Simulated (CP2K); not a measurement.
# revPBE-D3(BJ)/TZV2P-MOLOPT-PBE-GTH (core potential) run of GaCNCl2 (SMILES N#[C][Ga]([Cl])[Cl])

Aim: the energy change on altering one bond length of GaCNCl2 at revPBE-D3(BJ)/TZV2P-MOLOPT-PBE-GTH (core potential), from 2 runs. 

The calculation is run with CP2K 2026.2.

1 further run of the same task is left out (it didn't finish). Runs told in other sessions of the task aren't counted.

## 1. The molecule

The species is GaCNCl2 (5 atoms), meant as a singlet with charge 0. SMILES: `N#[C][Ga]([Cl])[Cl]`. The shape is that of a PBE0-D4/def2-TZVP optimisation.

Bond lengths: N1–C2 1.152 Å, C2–Ga3 1.918 Å, Ga3–Cl4 2.106 Å, Ga3–Cl5 2.106 Å. Angles: N1–C2–Ga3 180.0°, C2–Ga3–Cl4 119.8°, C2–Ga3–Cl5 119.8°, Cl4–Ga3–Cl5 120.5°.

## 2. A single-point energy at revPBE-D3(BJ)/TZV2P-MOLOPT-PBE-GTH (core potential)

The input, qs.inp:

```
&GLOBAL
  PROJECT_NAME qs
  RUN_TYPE ENERGY
  PRINT_LEVEL MEDIUM
&END GLOBAL

&FORCE_EVAL
  METHOD Quickstep
  &DFT
    BASIS_SET_FILE_NAME BASIS_MOLOPT_UZH
    POTENTIAL_FILE_NAME POTENTIAL_UZH
    &QS
      METHOD GPW
      EPS_DEFAULT 1.0E-10
    &END QS
    &MGRID
      CUTOFF 400
      REL_CUTOFF 50
      NGRIDS 4
    &END MGRID
    &POISSON
      PERIODIC NONE
      POISSON_SOLVER MULTIPOLE
    &END POISSON
    &SCF
      SCF_GUESS ATOMIC
      EPS_SCF 1.0E-06
      MAX_SCF 30
      &OT
        MINIMIZER DIIS
        PRECONDITIONER FULL_SINGLE_INVERSE
      &END OT
      &OUTER_SCF
        EPS_SCF 1.0E-06
        MAX_SCF 10
      &END OUTER_SCF
    &END SCF
    &XC
      &XC_FUNCTIONAL
        &PBE
          PARAMETRIZATION REVPBE
        &END PBE
      &END XC_FUNCTIONAL
      &VDW_POTENTIAL
        POTENTIAL_TYPE PAIR_POTENTIAL
        &PAIR_POTENTIAL
          TYPE DFTD3(BJ)
          PARAMETER_FILE_NAME dftd3.dat
          REFERENCE_FUNCTIONAL revPBE
          R_CUTOFF 15
        &END PAIR_POTENTIAL
      &END VDW_POTENTIAL
    &END XC
    &PRINT
      &MOMENTS
        PERIODIC F
        REFERENCE COM
        MAX_MOMENT 1
      &END MOMENTS
      &MO_CUBES
        NLUMO 3
        NHOMO -1
        WRITE_CUBE F
      &END MO_CUBES
      &HIRSHFELD OFF
      &END HIRSHFELD
    &END PRINT
  &END DFT
  &SUBSYS
    &CELL
      ABC 9.6 10.5 10.6
      PERIODIC NONE
    &END CELL
    &COORD
      N      0.909600    -1.318100     1.914000
      C      0.493500    -0.715000     1.025200
      Ga    -0.199400     0.288700    -0.455700
      Cl    -1.735500    -0.526200    -1.643200
      Cl     0.581700     2.197000    -0.881800
    &END COORD
    &TOPOLOGY
      &CENTER_COORDINATES
      &END CENTER_COORDINATES
    &END TOPOLOGY
    &KIND N
      BASIS_SET TZV2P-MOLOPT-PBE-GTH-q5
      POTENTIAL GTH-PBE-q5
    &END KIND
    &KIND C
      BASIS_SET TZV2P-MOLOPT-PBE-GTH-q4
      POTENTIAL GTH-PBE-q4
    &END KIND
    &KIND Ga
      BASIS_SET TZV2P-MOLOPT-PBE-GTH-q13
      POTENTIAL GTH-PBE-q13
    &END KIND
    &KIND Cl
      BASIS_SET TZV2P-MOLOPT-PBE-GTH-q7
      POTENTIAL GTH-PBE-q7
    &END KIND
  &END SUBSYS
&END FORCE_EVAL
```

Started as:

```sh
$ OMP_NUM_THREADS=1 cp2k.psmp qs.inp > qs.out
```

Standard output:

```text
CP2K| version string:                                       CP2K version 2026.2
[...]
 GLOBAL| Method name                                                        CP2K
[...]
 GLOBAL| Run type                                                         ENERGY
[...]
 DFT| Spin restricted Kohn-Sham (RKS) calculation                            RKS
 DFT| Multiplicity                                                             1
[...]
 DFT| Charge                                                                   0
[...]
 FUNCTIONAL| PBE:
[...]
 QS| Method:                                                                 GPW
[...]
 QS| Density cutoff [a.u.]:                                                200.0
[...]
 QS| Relative density cutoff [a.u.]:                                        25.0
[...]
                             - Atoms:                                          5
[...]
                             - Spherical basis functions:                    157
[...]
 Number of electrons:                                                         36
[...]
     1 OT DIIS     0.80E-01    0.9     0.12523525      -117.4316235619 -1.17E+02
[...]
     5 OT DIIS     0.80E-01    1.0     0.00000060      -120.3243084171 -3.53E-10
  *** SCF run converged in     5 steps ***
[...]
  Overlap energy of the core charge distribution:               0.00000770559389
  Self energy of the core charge distribution:               -202.87646235360876
  Core Hamiltonian energy:                                     55.97851417752581
  Hartree energy:                                              46.86845697542402
  Exchange-correlation energy:                                -20.28368994754470
  Dispersion energy:                                           -0.01113497446228
  Total energy:                                              -120.32430841707202
[...]
                     Mulliken Population Analysis
 #  Atom  Element  Kind  Atomic population                           Net charge
       1     N        1          5.527062                             -0.527062
       2     C        2          3.661153                              0.338847
       3     Ga       3         12.192394                              0.807606
       4     Cl       4          7.309730                             -0.309730
       5     Cl       4          7.309661                             -0.309661
 # Total charge                             36.000000                 -0.000000
[...]
  Dipole moment [Debye]
    X= -0.7253236E+00 Y=  0.1055754E+01 Z= -0.1555537E+01  Total=      2.0150451
[...]
 HOMO - LUMO gap [eV] :    5.063060
 ENERGY| Total FORCE_EVAL ( QS ) energy [hartree]           -120.324308417072018
[...]
```

Wall time 35 s (1 thread of Arm Neoverse V2, shared host); peak memory 0.82 GiB.

## 3. The distorted shape

The input, qs.inp:

```
&GLOBAL
    PROJECT_NAME qs
    RUN_TYPE ENERGY
    PRINT_LEVEL MEDIUM
&END GLOBAL
&FORCE_EVAL
    METHOD QS
    &DFT
        BASIS_SET_FILE_NAME BASIS_MOLOPT_UZH
        POTENTIAL_FILE_NAME POTENTIAL_UZH
        &QS
            METHOD GPW
            EPS_DEFAULT 1.0E-10
        &END QS
        &MGRID
            CUTOFF 400
            REL_CUTOFF 50
            NGRIDS 4
        &END MGRID
        &POISSON
            PERIODIC NONE
            POISSON_SOLVER MULTIPOLE
        &END POISSON
        &SCF
            SCF_GUESS ATOMIC
            EPS_SCF 1.0E-06
            MAX_SCF 150
            ADDED_MOS 5
            &DIAGONALIZATION
                ALGORITHM STANDARD
            &END DIAGONALIZATION
            &MIXING
                METHOD BROYDEN_MIXING
                ALPHA 0.4
                NBUFFER 4
            &END MIXING
        &END SCF
        &XC
            &XC_FUNCTIONAL
                &PBE
                    PARAMETRIZATION REVPBE
                &END PBE
            &END XC_FUNCTIONAL
            &VDW_POTENTIAL
                POTENTIAL_TYPE PAIR_POTENTIAL
                &PAIR_POTENTIAL
                    TYPE DFTD3(BJ)
                    PARAMETER_FILE_NAME dftd3.dat
                    REFERENCE_FUNCTIONAL revPBE
                    R_CUTOFF 15
                &END PAIR_POTENTIAL
            &END VDW_POTENTIAL
        &END XC
        &PRINT
            &MOMENTS
                PERIODIC F
                REFERENCE COM
                MAX_MOMENT 1
            &END MOMENTS
            &MO ON
                ENERGIES T
                OCCUPATION_NUMBERS T
                NDIGITS 6
                &EACH
                    QS_SCF 0
                &END EACH
                ADD_LAST NUMERIC
            &END MO
            &HIRSHFELD OFF
            &END HIRSHFELD
        &END PRINT
    &END DFT
    &SUBSYS
        &CELL
            ABC 9.9 10.8 11
            PERIODIC NONE
        &END CELL
        &COORD
            N      1.117458    -1.619193     2.358245
            C      0.701358    -1.016093     1.469445
            Ga    -0.199400     0.288700    -0.455700
            Cl    -1.735500    -0.526200    -1.643200
            Cl     0.581700     2.197000    -0.881800
        &END COORD
        &TOPOLOGY
            &CENTER_COORDINATES
            &END CENTER_COORDINATES
        &END TOPOLOGY
        &KIND N
            BASIS_SET TZV2P-MOLOPT-PBE-GTH-q5
            POTENTIAL GTH-PBE-q5
        &END KIND
        &KIND C
            BASIS_SET TZV2P-MOLOPT-PBE-GTH-q4
            POTENTIAL GTH-PBE-q4
        &END KIND
        &KIND Ga
            BASIS_SET TZV2P-MOLOPT-PBE-GTH-q13
            POTENTIAL GTH-PBE-q13
        &END KIND
        &KIND Cl
            BASIS_SET TZV2P-MOLOPT-PBE-GTH-q7
            POTENTIAL GTH-PBE-q7
        &END KIND
    &END SUBSYS
&END FORCE_EVAL
```

Started as:

```sh
$ OMP_NUM_THREADS=1 cp2k.psmp -i qs.inp -o qs.out
```

Standard output:

```text
CP2K| version string:                                       CP2K version 2026.2
[...]
 GLOBAL| Method name                                                        CP2K
[...]
 GLOBAL| Run type                                                         ENERGY
[...]
 DFT| Spin restricted Kohn-Sham (RKS) calculation                            RKS
 DFT| Multiplicity                                                             1
[...]
 DFT| Charge                                                                   0
[...]
 FUNCTIONAL| PBE:
[...]
 QS| Method:                                                                 GPW
[...]
 QS| Density cutoff [a.u.]:                                                200.0
[...]
 QS| Relative density cutoff [a.u.]:                                        25.0
[...]
                             - Atoms:                                          5
[...]
                             - Spherical basis functions:                    157
[...]
 Number of electrons:                                                         36
[...]
     1 NoMix/Diag. 0.40E+00    1.3     1.47051942      -119.9708920923 -1.20E+02
[...]
    23 Broy./Diag. 0.40E+00    1.5     0.00000099      -120.2775352694 -1.44E-06
  *** SCF run converged in    23 steps ***
[...]
  Overlap energy of the core charge distribution:               0.00000768910950
  Self energy of the core charge distribution:               -202.87646235360876
  Core Hamiltonian energy:                                     55.78738833713171
  Hartree energy:                                              47.02196211051894
  Exchange-correlation energy:                                -20.19993421083499
  Dispersion energy:                                           -0.01049684171478
  Total energy:                                              -120.27753526939836
[...]
                     Mulliken Population Analysis
 #  Atom  Element  Kind  Atomic population                           Net charge
       1     N        1          5.507456                             -0.507456
       2     C        2          3.824910                              0.175090
       3     Ga       3         12.111618                              0.888382
       4     Cl       4          7.278673                             -0.278673
       5     Cl       4          7.277343                             -0.277343
 # Total charge                             36.000000                 -0.000000
[...]
  Dipole moment [Debye]
    X= -0.1533246E+01 Y=  0.2231642E+01 Z= -0.3291202E+01  Total=      4.2618164
 ENERGY| Total FORCE_EVAL ( QS ) energy [hartree]           -120.277535269398356
[...]
```

Wall time 34 s (1 thread of Arm Neoverse V2, shared host); peak memory 1.3 GiB.

## 4. Outcome

At revPBE-D3(BJ)/TZV2P-MOLOPT-PBE-GTH (core potential):

```
                                                          quantity          value
                                         first shape: total energy  -120.32431 Eh
                                        first shape: dipole moment         2.02 D
                                          first shape: HOMO energy       -8.33 eV
                                          first shape: LUMO energy       -3.27 eV
                                        first shape: HOMO–LUMO gap        5.06 eV
                                    first shape: dispersion energy  -29.23 kJ/mol
                                     distorted shape: total energy  -120.27754 Eh
                                    distorted shape: dipole moment         4.26 D
                                      distorted shape: HOMO energy       -8.02 eV
                                      distorted shape: LUMO energy       -4.46 eV
                                    distorted shape: HOMO–LUMO gap        3.56 eV
                                distorted shape: dispersion energy  -27.56 kJ/mol
energy change with the C2–Ga3 bond stretched from 1.918 to 2.494 Å       1.273 eV
```

**Reading.** With the C2–Ga3 bond stretched from 1.918 to 2.494 Å the energy rises by 1.27 eV (123 kJ/mol). The first shape isn't relaxed at this level, so the change isn't measured from a minimum.
